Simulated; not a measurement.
# CH2AlFOSe: vertical energies of changing the electron count

A script is to give vertical energies of changing the electron count; the system is CH2AlFOSe.

All numbers are computed with an electronic-structure code through its Python package. Level of theory: r2SCAN+D4/def2-SVPD.

## 1. Starting point

Bond lengths: F1–C2 1.434 Å, C2–Se3 1.943 Å, C2–O4 1.360 Å, C2–Al5 1.931 Å, O4–Al5 1.798 Å, Se3–H6 1.570 Å, Al5–H7 1.615 Å. Angles: F1–C2–Se3 117.8°, F1–C2–O4 113.6°, F1–C2–Al5 118.1°, Se3–C2–O4 112.3°, Se3–C2–Al5 119.0°, O4–C2–Al5 63.5°, C2–Se3–H6 90.0°, C2–O4–Al5 73.9°, C2–Al5–O4 42.6°, C2–Al5–H7 135.3°, O4–Al5–H7 154.1°.

No structure file is read: the coordinates are typed or built in the script.

## 2. The script

The input, run_ip.py:

```python
# -*- coding: utf-8 -*-
"""Removing and adding an electron on CH2AlFOSe at fixed geometry."""

import dft as az
from ase import Atoms


def single_point(molecule, charge=0, unpaired=0):
    calc = molecule.calculation().basis(gaussian="def2-SVPD").functional("r2SCAN", dispersion="d4")
    if charge:
        calc = calc.charge(charge)
    if unpaired:
        calc = calc.spin("collinear", total=unpaired)
    return calc.run(threads=1, pin="off").report["free_energy_ev"]

atoms = Atoms(["F", "C", "Se", "O", "Al", "H", "H"], positions=[
    (-0.1089, -1.8723, 0.5189),
    (-0.3754, -0.5195, 0.1259),
    (-0.839, 0.7546, 1.518),
    (-1.1911, -0.419, -0.9583),
    (0.4318, 0.1286, -1.5036),
    (0.6021, 0.6169, 2.1251),
    (1.5418, 1.2426, -1.8715),
])
geometry = az.Crystal.molecule_from_ase(atoms)

# delta-SCF style differences, no relaxation
parent = single_point(geometry, 0, 0)
cation = single_point(geometry, 1, 1)
print(f"E(N)   = {parent:.5f} eV")
print(f"E(N-1) = {cation:.5f} eV  (1 unpaired)")
print(f"vertical ionisation energy {cation - parent:.3f} eV")
anion = single_point(geometry, -1, 1)
print(f"E(N+1) = {anion:.5f} eV  (1 unpaired)")
print(f"vertical electron affinity {parent - anion:.3f} eV" + ("" if anion < parent else " (unbound in this basis)"))
print(f"fundamental gap IP - EA = {cation + anion - 2 * parent:.3f} eV")
```

## 3. Running it

Command:

```bash
> python run_ip.py
```

What it wrote:

```text
E(N)   = -77760.44970 eV
E(N-1) = -77752.89356 eV  (1 unpaired)
vertical ionisation energy 7.556 eV
E(N+1) = -77762.07623 eV  (1 unpaired)
vertical electron affinity 1.627 eV
fundamental gap IP - EA = 5.930 eV
```

Run time: 71 s. Hardware: 1 thread of Arm Neoverse V1, shared host; peak memory 0.37 GiB.

## 4. The runs side by side

One row for each of the 3 runs:

```
run                system  unpaired or total moment  energy (eV)  <S²>  SCF cycles  CPU time (s)
  1             CH2AlFOSe                   not set  -77760.4497  0.00          25            14
  2  CH2AlFOSe, charge +1                         1  -77752.8936  0.76          26            26
  3  CH2AlFOSe, charge -1                         1  -77762.0762  0.76          26            31
```

Totals carry meaning only in balanced differences at one level of theory.

## 5. Summary of results

| quantity | value |
| --- | --- |
| vertical ionisation energy | 7.556 eV |
| vertical electron affinity | 1.627 eV |
| runs compared | 3 |

**Reading.** The ionisation energy is a difference of two total energies at the neutral geometry. The anion lies below the neutral molecule at this geometry. At this unrelaxed geometry removing an electron costs 7.56 eV and adding one releases 1.63 eV. The geometry is a force-field or estimated start, not a minimum of this method, and the basis set is short of its limit. All parts are taken at fixed geometry, without zero-point energy. At an unrelaxed start these energies can be a whole eV from those at the minimum, and a small affinity can change sign.
